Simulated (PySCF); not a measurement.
# C₃H₃F₃Ge: core binding energies at several levels of theory, part 4 of 4

PySCF 2.14.0. Atoms count from 0.

### Step 10. X-ray photoelectron lines: SCAN, non-relativistic

The job: settings as JSON, then the geometry in Å.

```
{"job": {"kind": "xps", "x2c": false}, "charge": 0, "multiplicity": 1}
F     -1.701603    -1.427919     1.027810
C     -0.847312    -0.582392     0.479923
C     -1.068971     0.708309     0.146668
F     -2.178549     1.403956     0.288852
Ge     0.752927     0.907172    -0.454303
F      0.960880     1.048633    -2.179628
C      0.564368    -0.968140     0.149531
H      1.753499     1.895208     0.148001
H      0.655005    -1.717125    -0.652084
H      1.161766    -1.279643     1.020159
```

Level: delta-SCF UKS SCAN, pcX-2 on the ionised atom, pcseg-1 elsewhere, non-relativistic.

The program printed:

```text
ground state, core basis on atom 0 (F), 157 functions
  cycle   1  E = -2492.10030449  |g| = 8.16e-01
  cycle   2  E = -2491.77687087  |g| = 1.61e+00
  cycle   3  E = -2492.20515629  |g| = 2.18e-01
  cycle   4  E = -2492.21453404  |g| = 7.56e-02
  cycle   5  E = -2492.21585176  |g| = 1.74e-02
  cycle   6  E = -2492.21588323  |g| = 1.15e-02
  cycle   7  E = -2492.21591563  |g| = 2.32e-03
  cycle   8  E = -2492.21591329  |g| = 1.78e-03
  cycle   9  E = -2492.21591674  |g| = 2.17e-04
  E(ground) = -2492.34276303 Eh
hole in F 1s of atom 0
  cycle   1  E = -2465.84383021  |g| = 2.58e+00
  cycle   2  E = -2464.88462410  |g| = 2.53e+00
  cycle   3  E = -2466.16854787  |g| = 9.99e-01
  cycle   4  E = -2466.54747385  |g| = 6.44e-01
  cycle   5  E = -2466.73507889  |g| = 1.61e-01
  cycle   6  E = -2466.74473503  |g| = 8.19e-02
  cycle   7  E = -2466.74732348  |g| = 1.86e-02
  cycle   8  E = -2466.74744154  |g| = 8.17e-03
  cycle   9  E = -2466.74747032  |g| = 1.90e-03
  cycle  10  E = -2466.74747711  |g| = 6.66e-04
  cycle  11  E = -2466.74747405  |g| = 4.28e-04
  E(ion) = -2466.88070246 Eh   <S^2> = 0.7574   hole on atom = 1.000   binding energy = 692.858 eV
ground state, core basis on atom 1 (C), 157 functions
  cycle   1  E = -2492.18216365  |g| = 1.03e-01
  cycle   2  E = -2492.17826360  |g| = 1.78e-01
  cycle   3  E = -2492.18351104  |g| = 1.78e-02
  cycle   4  E = -2492.18349975  |g| = 1.84e-02
  cycle   5  E = -2492.18358980  |g| = 2.19e-03
  cycle   6  E = -2492.18359179  |g| = 8.61e-04
  cycle   7  E = -2492.18358999  |g| = 1.53e-04
  E(ground) = -2492.30782237 Eh
hole in C 1s of atom 1
  cycle   1  E = -2480.82394216  |g| = 1.51e+00
  cycle   2  E = -2476.77570613  |g| = 3.22e+00
  cycle   3  E = -2480.88960085  |g| = 1.14e+00
  cycle   4  E = -2481.30923906  |g| = 5.17e-01
  cycle   5  E = -2481.37817333  |g| = 2.48e-01
  cycle   6  E = -2481.39551876  |g| = 1.19e-01
  cycle   7  E = -2481.40157417  |g| = 2.38e-02
  cycle   8  E = -2481.40188149  |g| = 1.06e-02
  cycle   9  E = -2481.40195652  |g| = 6.27e-03
  cycle  10  E = -2481.40201060  |g| = 3.83e-03
  cycle  11  E = -2481.40204431  |g| = 2.12e-03
  cycle  12  E = -2481.40204963  |g| = 1.55e-03
  cycle  13  E = -2481.40205042  |g| = 3.56e-04
  E(ion) = -2481.52768851 Eh   <S^2> = 0.8144   hole on atom = 1.000   binding energy = 293.342 eV
ground state, core basis on atom 2 (C), 157 functions
  cycle   1  E = -2492.18383836  |g| = 4.28e-02
  cycle   2  E = -2492.18370989  |g| = 3.25e-02
  cycle   3  E = -2492.18374929  |g| = 2.87e-02
  cycle   4  E = -2492.18391372  |g| = 7.02e-03
  cycle   5  E = -2492.18392531  |g| = 1.14e-03
  cycle   6  E = -2492.18392850  |g| = 4.00e-04
  E(ground) = -2492.30814542 Eh
hole in C 1s of atom 2
  cycle   1  E = -2480.84549714  |g| = 1.52e+00
  cycle   2  E = -2477.24093610  |g| = 3.04e+00
  cycle   3  E = -2481.01865702  |g| = 1.02e+00
  cycle   4  E = -2481.33805187  |g| = 5.17e-01
  cycle   5  E = -2481.41835154  |g| = 1.76e-01
  cycle   6  E = -2481.42598663  |g| = 1.01e-01
  cycle   7  E = -2481.43001280  |g| = 2.14e-02
  cycle   8  E = -2481.43022310  |g| = 1.07e-02
  cycle   9  E = -2481.43029447  |g| = 4.23e-03
  cycle  10  E = -2481.43032178  |g| = 3.58e-03
  cycle  11  E = -2481.43033175  |g| = 1.87e-03
  cycle  12  E = -2481.43033355  |g| = 5.96e-04
  cycle  13  E = -2481.43033578  |g| = 2.86e-04
  E(ion) = -2481.55597283 Eh   <S^2> = 0.7960   hole on atom = 1.000   binding energy = 292.582 eV
ground state, core basis on atom 3 (F), 157 functions
  cycle   1  E = -2492.21596097  |g| = 6.99e-02
  cycle   2  E = -2492.21455297  |g| = 9.90e-02
  cycle   3  E = -2492.21617119  |g| = 2.89e-02
  cycle   4  E = -2492.21629433  |g| = 1.55e-02
  cycle   5  E = -2492.21635397  |g| = 1.32e-03
  cycle   6  E = -2492.21635229  |g| = 6.55e-04
  cycle   7  E = -2492.21635251  |g| = 9.78e-05
  E(ground) = -2492.34298569 Eh
hole in F 1s of atom 3
  cycle   1  E = -2465.85132265  |g| = 2.58e+00
  cycle   2  E = -2464.85163721  |g| = 2.53e+00
  cycle   3  E = -2466.09577391  |g| = 1.04e+00
  cycle   4  E = -2466.56353077  |g| = 6.09e-01
  cycle   5  E = -2466.74111827  |g| = 1.39e-01
  cycle   6  E = -2466.74687148  |g| = 9.30e-02
  cycle   7  E = -2466.75015090  |g| = 2.28e-02
  cycle   8  E = -2466.75035005  |g| = 7.33e-03
  cycle   9  E = -2466.75036988  |g| = 2.53e-03
  cycle  10  E = -2466.75037692  |g| = 5.60e-04
  cycle  11  E = -2466.75037552  |g| = 3.45e-04
  E(ion) = -2466.88277879 Eh   <S^2> = 0.7573   hole on atom = 1.000   binding energy = 692.808 eV
ground state, core basis on atom 5 (F), 157 functions
  cycle   1  E = -2492.21229856  |g| = 1.08e-01
  cycle   2  E = -2492.20890010  |g| = 1.73e-01
  cycle   3  E = -2492.21351339  |g| = 2.40e-02
  cycle   4  E = -2492.21352225  |g| = 2.06e-02
  cycle   5  E = -2492.21362743  |g| = 3.21e-03
  cycle   6  E = -2492.21363304  |g| = 1.01e-03
  cycle   7  E = -2492.21363115  |g| = 1.78e-04
  E(ground) = -2492.34095895 Eh
hole in F 1s of atom 5
  cycle   1  E = -2465.90936926  |g| = 2.58e+00
  cycle   2  E = -2465.38304793  |g| = 2.29e+00
  cycle   3  E = -2466.55610483  |g| = 6.83e-01
  cycle   4  E = -2466.67848798  |g| = 4.95e-01
  cycle   5  E = -2466.81352180  |g| = 1.06e-01
  cycle   6  E = -2466.81504637  |g| = 9.49e-02
  cycle   7  E = -2466.81938084  |g| = 1.18e-02
  cycle   8  E = -2466.81944604  |g| = 5.80e-03
  cycle   9  E = -2466.81946365  |g| = 2.27e-03
  cycle  10  E = -2466.81946777  |g| = 6.17e-04
  cycle  11  E = -2466.81946635  |g| = 3.55e-04
  E(ion) = -2466.95505409 Eh   <S^2> = 0.7573   hole on atom = 1.000   binding energy = 690.786 eV
ground state, core basis on atom 6 (C), 157 functions
  cycle   1  E = -2492.17549317  |g| = 9.93e-02
  cycle   2  E = -2492.17161765  |g| = 1.78e-01
  cycle   3  E = -2492.17678425  |g| = 1.41e-02
  cycle   4  E = -2492.17680970  |g| = 7.95e-03
  cycle   5  E = -2492.17682104  |g| = 2.04e-03
  cycle   6  E = -2492.17682346  |g| = 8.15e-04
  cycle   7  E = -2492.17682463  |g| = 1.90e-04
  E(ground) = -2492.30124524 Eh
hole in C 1s of atom 6
  cycle   1  E = -2480.89824567  |g| = 1.51e+00
  cycle   2  E = -2479.92925292  |g| = 2.00e+00
  cycle   3  E = -2481.35073191  |g| = 5.40e-01
  cycle   4  E = -2481.39848950  |g| = 4.25e-01
  cycle   5  E = -2481.47147010  |g| = 9.90e-02
  cycle   6  E = -2481.47462993  |g| = 4.90e-02
  cycle   7  E = -2481.47548424  |g| = 1.24e-02
  cycle   8  E = -2481.47552864  |g| = 7.63e-03
  cycle   9  E = -2481.47555856  |g| = 2.63e-03
  cycle  10  E = -2481.47556361  |g| = 1.41e-03
  cycle  11  E = -2481.47556490  |g| = 7.65e-04
  cycle  12  E = -2481.47556746  |g| = 5.39e-04
  cycle  13  E = -2481.47556705  |g| = 2.68e-04
  E(ion) = -2481.60023122 Eh   <S^2> = 0.7700   hole on atom = 1.000   binding energy = 291.189 eV
```

Wall time 45 s (1 thread of Arm Neoverse V1, shared host); peak memory 0.53 GiB.

The holes in one table. −ε is the ground-state orbital energy:

| hole | stands for | environment | ΔSCF (eV) | −ε (eV) | ⟨S²⟩ |
| --- | --- | --- | --- | --- | --- |
| F1s on F0 | F0 | vinylic fluorine | 692.86 | 667.3 | 0.757 |
| C1s on C1 | C1 | fully substituted alkene carbon bonded to F | 293.34 | 276.8 | 0.814 |
| C1s on C2 | C2 | fully substituted alkene carbon bonded to F | 292.58 | 276.2 | 0.796 |
| F1s on F3 | F3 | vinylic fluorine | 692.81 | 667.1 | 0.757 |
| F1s on F5 | F5 | fluorine bonded to Ge | 690.79 | 665.4 | 0.757 |
| C1s on C6 | C6 | allylic sp3 CH2 bonded to Ge | 291.19 | 274.6 | 0.770 |

### Step 11. Results

This closing draws on all 4 parts.

| quantity | value |
| --- | --- |
| point group | C1 |
| rotational constants (main isotopes) | 3.14, 1.32, 1.05 GHz |
| F1s binding energies, SCAN/pcX-2 | F0 693.50, F3 693.45, F5 691.38 eV |
| C1s binding energies, SCAN/pcX-2 | C1 293.44, C2 292.69, C6 291.30 eV |
| F1s binding energies, B3LYP/pcX-2 | F0 693.18, F3 693.14, F5 691.10 eV |
| C1s binding energies, B3LYP/pcX-2 | C1 293.52, C2 292.74, C6 291.33 eV |
| F1s binding energies, PBE0/pcX-2 | F0 692.63, F3 692.59, F5 690.50 eV |
| C1s binding energies, PBE0/pcX-2 | C1 293.03, C2 292.25, C6 290.85 eV |
| F1s binding energies, PBE/pcX-2 | F0 692.31, F3 692.30, F5 690.20 eV |
| C1s binding energies, PBE/pcX-2 | C1 292.44, C2 291.70, C6 290.36 eV |
| F1s binding energies, HF/pcX-2 | F0 692.75, F3 692.63, F5 690.66 eV |
| C1s binding energies, HF/pcX-2 (standing for 1 of 3 atoms) | C6 291.30 eV |
| F1s binding energies, SCAN/pcX-1 | F0 693.65, F3 693.60, F5 691.58 eV |
| C1s binding energies, SCAN/pcX-1 | C1 293.48, C2 292.76, C6 291.33 eV |
| F1s binding energies, SCAN/def2-TZVP | F0 694.21, F3 694.16, F5 692.15 eV |
| C1s binding energies, SCAN/def2-TZVP | C1 293.85, C2 293.15, C6 291.76 eV |
| F1s binding energies, SCAN/pcX-2, non-relativistic | F0 692.86, F3 692.81, F5 690.79 eV |
| C1s binding energies, SCAN/pcX-2, non-relativistic | C1 293.34, C2 292.58, C6 291.19 eV |

In words: Single values in the summary come from the first sound run of each kind (SCAN/pcX-2), which need not be the best level. The start of the PBE0/def2-SVP relaxation was shaken at random by about 0.01 Å, so part of the energy gained, and of the first lengths quoted, undoes that. Relaxing lowered the energy by 0.131 eV in 7 steps; the close pair that moved most is C2–Ge4, from 1.991 to 1.929 Å. No frequency check was run at this level, so the end point may be a saddle. At SCAN/pcX-2: The F1s levels kept as sound span 2.12 eV, from F5 (fluorine bonded to Ge) up to F0 (vinylic fluorine). At SCAN/pcX-2: The C1s levels kept as sound span 2.13 eV, from C6 (allylic sp3 CH2 bonded to Ge) up to C1 (fully substituted alkene carbon bonded to F). At PBE0/pcX-2: F0 (vinylic fluorine) binds its F1s electron 2.14 eV more tightly than F5 (fluorine bonded to Ge). At PBE0/pcX-2: C1 (fully substituted alkene carbon bonded to F) binds its C1s electron 2.18 eV more tightly than C6 (allylic sp3 CH2 bonded to Ge). At PBE/pcX-2: C1 (fully substituted alkene carbon bonded to F) binds its C1s electron 2.08 eV more tightly than C6 (allylic sp3 CH2 bonded to Ge). At SCAN/pcX-1: The F1s levels kept as sound span 2.07 eV, from F5 (fluorine bonded to Ge) up to F0 (vinylic fluorine). At SCAN/pcX-1: C1 (fully substituted alkene carbon bonded to F) binds its C1s electron 2.15 eV more tightly than C6 (allylic sp3 CH2 bonded to Ge). At SCAN/def2-TZVP: The F1s levels kept as sound span 2.06 eV, from F5 (fluorine bonded to Ge) up to F0 (vinylic fluorine). At SCAN/def2-TZVP: The C1s levels kept as sound span 2.10 eV, from C6 (allylic sp3 CH2 bonded to Ge) up to C1 (fully substituted alkene carbon bonded to F).
